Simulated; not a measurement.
# CH6AlFOSi, SMILES [OH][Al]([SiH3])[CH2]F: energies of removing a hydrogen

Run with an electronic-structure code through its Python package.

Script `bde_ch6alfosi.py`:
```python
import dft as az


def total_energy(molecule, charge=0, unpaired=0):
    calc = molecule.calculation().basis(gaussian="def2-SVP").functional("r2scan0").accuracy("medium")
    if charge:
        calc = calc.charge(charge)
    if unpaired:
        calc = calc.spin("collinear", total=unpaired)
    report = calc.run(threads=1).report
    if report["published_state_doubts"]:
        print("  doubts:", report["published_state_doubts"])
    return report["free_energy_ev"]

GEOMETRY = """
O    -2.34150    0.05010   -0.33470
Al   -0.59110   -0.12260   -0.08520
Si    0.91000    1.31830   -1.17410
C     0.15510   -1.54870    1.11260
F     0.80590   -1.00360    2.13240
H    -2.66880    0.74190    0.36240
H     0.71070    2.70620   -0.74350
H     0.82200    1.21590   -2.62390
H     2.31640    0.95500   -0.74010
H     0.73590   -2.24520    0.56310
H    -0.78920   -2.12430    1.55140
"""

def without(molecule, index):
    rest = az.Crystal.molecule()
    for i, site in enumerate(molecule.cartesian_sites):
        if i != index:
            rest = rest.atom(site.symbol, site.position_ang)
    return rest

geometry = az.Crystal.molecule()
for line in GEOMETRY.strip().splitlines():
    symbol, *xyz = line.split()
    geometry = geometry.atom(symbol, [float(v) for v in xyz])

whole = total_energy(geometry, 0)
hydrogen = total_energy(az.Crystal.molecule().atom("H", (0, 0, 0)), 0, 1)
print(f"E(molecule) = {whole:.5f} eV, E(H) = {hydrogen:.5f} eV")
for index in [5, 8, 10]:
    radical = total_energy(without(geometry, index), 0, 1)
    print(f"H{index}: homolysis {(radical + hydrogen - whole):.3f} eV")
    anion = total_energy(without(geometry, index), -1)
    print(f"H{index}: loss of a proton {(anion - whole):.3f} eV")
```

```console
$ python bde_ch6alfosi.py
E(molecule) = -20358.78848 eV, E(H) = -13.58464 eV
H5: homolysis 4.757 eV
H5: loss of a proton 16.207 eV
H8: homolysis 3.774 eV
H8: loss of a proton 16.512 eV
H10: homolysis 4.179 eV
H10: loss of a proton 17.799 eV
```

Caveats:
- These settings explore the input space; basis and method may be short of convergence.
- The geometry is a force-field or estimated start, not a minimum of this method, and the basis set is short of its limit. All parts are taken at fixed geometry, without zero-point energy.
- Anions want diffuse functions, which this basis lacks.
- Hardware and time: 87 s on 1 thread of Arm Neoverse V1 (shared host), peak memory 0.42 GiB.
